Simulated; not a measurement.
# KC (element-swapped structure): how the settings move a single-point run

How sensitive is a single-point run of KC (element-swapped structure) to its settings? A reference run comes first, then four runs with altered input.

Program: an electronic-structure code. Level of theory: reference: DFT PBE, plane waves, PAW, scalar-relativistic, no spin polarisation. These are calculated values, not measurements.

### Step 1. The starting structure

Symmetry: F-43m, No. 216, cubic system. Conventional cell: a = 5.535 Å, b = 5.535 Å, c = 5.535 Å, α = 90.00°, β = 90.00°, γ = 90.00°. K (site symmetry -43m) is surrounded by 4 C at 2.40 Å. C (site symmetry -43m) has 4 K at 2.40 Å as nearest neighbours.

Coordinates:

```cif
data_structure
_symmetry_space_group_name_H-M 'P 1'
_symmetry_Int_Tables_number 1
_cell_length_a 3.9137
_cell_length_b 3.9137
_cell_length_c 3.9137
_cell_angle_alpha 60.000
_cell_angle_beta 60.000
_cell_angle_gamma 60.000
_cell_volume 42.39
loop_
_atom_site_label
_atom_site_type_symbol
_atom_site_fract_x
_atom_site_fract_y
_atom_site_fract_z
_atom_site_occupancy
K1 K 0.00000 0.00000 0.00000 1
C1 C 0.25000 0.25000 0.25000 1
```

### Step 2. Baseline

input.yaml reads:

```yaml
crystal:
  lattice:
    - [0.0, 2.767425, 2.767425]
    - [2.767425, 0.0, 2.767425]
    - [2.767425, 2.767425, 0.0]
  atoms:
    - { symbol: K, position: [0.0, 0.0, 0.0] }
    - { symbol: C, position: [0.25, 0.25, 0.25] }
  symmetry: { tolerance: 0.0003 }
kpoints:
  mp_grid: { grid: [6, 6, 6], shift: [0, 0, 0] }
magnetization:
  spin_polarized: false
scf:
  occupations: { method: fermi_dirac }
hamiltonian:
  pseudopotentials: { kind: paw }
  xc: pbe
basis:
  ecutwfc: 420
output:
  forces: true
  stress: true
  eigenvalues: true
```

Run with:

```bash
> dft run input.yaml --threads 1 --pin off --max-ram 2560MiB --backend cpu --events-out ev --progress --plain --runs-dir out
```

### Step 3. Changed: n_extra_bands 8, ecutwfc 250 eV

input.yaml, as its differences from that of step 2:

```diff
@@ -15,2 +15,3 @@
   occupations: { method: fermi_dirac }
+  n_extra_bands: 8
 hamiltonian:
@@ -19,3 +20,3 @@
 basis:
-  ecutwfc: 420
+  ecutwfc: "250 eV"
 output:
```

### Step 4. Changing settings: accuracy high

input.yaml, as its differences from that of step 2:

```diff
@@ -24 +24,6 @@
   eigenvalues: true
+  write_density: true
+  write_potential: true
+  elf: true
+  volumetric_format: npy
+accuracy: high
```

### Step 5. Changed: eigensolver.kind davidson, basis.precision f64

input.yaml, as its differences from that of step 2:

```diff
@@ -15,2 +15,3 @@
   occupations: { method: fermi_dirac }
+  eigensolver: { kind: davidson }
 hamiltonian:
@@ -20,2 +21,3 @@
   ecutwfc: 420
+  precision: f64
 output:
@@ -24 +26,5 @@
   eigenvalues: true
+  write_density: true
+  write_potential: true
+  elf: true
+  volumetric_format: npy
```

### Step 6. Changing settings: mp_grid.grid [5, 5, 5], dispersion d3bjatm

input.yaml, as its differences from that of step 2:

```diff
@@ -10,3 +10,3 @@
 kpoints:
-  mp_grid: { grid: [6, 6, 6], shift: [0, 0, 0] }
+  mp_grid: { grid: [5, 5, 5], shift: [0, 0, 0] }
 magnetization:
@@ -18,2 +18,3 @@
   xc: pbe
+  dispersion: d3bjatm
 basis:
@@ -24 +25,5 @@
   eigenvalues: true
+  write_density: true
+  write_potential: true
+  elf: true
+  volumetric_format: npy
```

Before running it: what results should come out? Wanted: for each run, ending; energy change; pressure; gap; force.

**Answer**, as computed:

```
                                              run     ending                                     energy change  pressure (GPa)  gap (eV)  force (eV/Å)  cycles    time
                                        reference  converged                                                 0            15.6      0.00          0.00       7     1 s
               1: n_extra_bands 8, ecutwfc 250 eV  converged                                   +260.8 meV/atom            15.9      0.00          0.00       7  0.73 s
                                 2: accuracy high  converged                                      0.0 meV/atom            15.6      0.00          0.00       9   1.6 s
3: eigensolver.kind davidson, basis.precision f64  converged                                      0.0 meV/atom            15.6      0.00          0.00       6   1.3 s
    4: mp_grid.grid [5, 5, 5], dispersion d3bjatm  converged  -165.6 meV/atom (offset of the dispersion model)            14.4      0.00          0.00       7   1.1 s
```

Times don't compare one to one where runs were asked for different outputs or read a saved state (see the inputs); cycles may leave out searches for a lower state.

Residual by cycle in the longest SCF loop of each run; runs are numbered as in the table. The quantity is the density residual dr2, in eV.

```
cycle  reference    run 1    run 2    run 3    run 4
    1     0.0052   0.0421   0.0052  0.00597  0.00539
    2    0.00252   0.0134  0.00255  0.00226  0.00258
    3    0.00114  0.00639  0.00115   9.4e-4  0.00114
    4     1.2e-4    0.002   1.2e-4   5.6e-5   1.3e-4
    5     1.8e-6   1.9e-5   1.5e-6   9.8e-7   1.7e-6
    6     1.1e-7   1.6e-6   9.1e-8   4.6e-8   1.0e-7
    7     2.0e-9   6.2e-9   1.9e-9        -   2.0e-9
    8          -        -  3.2e-11        -        -
    9          -        -  6.6e-13        -        -
```

What this shows: Of the converged runs whose energies compare with the reference's, «n_extra_bands 8, ecutwfc 250 eV» moves the energy most (+260.8 meV/atom). Run 1 ran under the cutoff that the potentials recommend, as the log warns, so basis error is mixed into its values. The structure is not at rest: the sound run finds 16 GPa, so these are no properties of the relaxed crystal. 

The reference is no final answer either: it is run without spin, though an odd electron count or open d shells could carry moments; its mesh is coarse for a cell with so small a gap or none; the structure is made up and not relaxed.

Cost: 5 timed runs behind this (inputs of 2 atoms) took 0.73 to 1.6 s of wall time each (median 1.1 s), on one thread of Arm Neoverse V2. The hosts were shared, so the times are rough. The program was a development build.
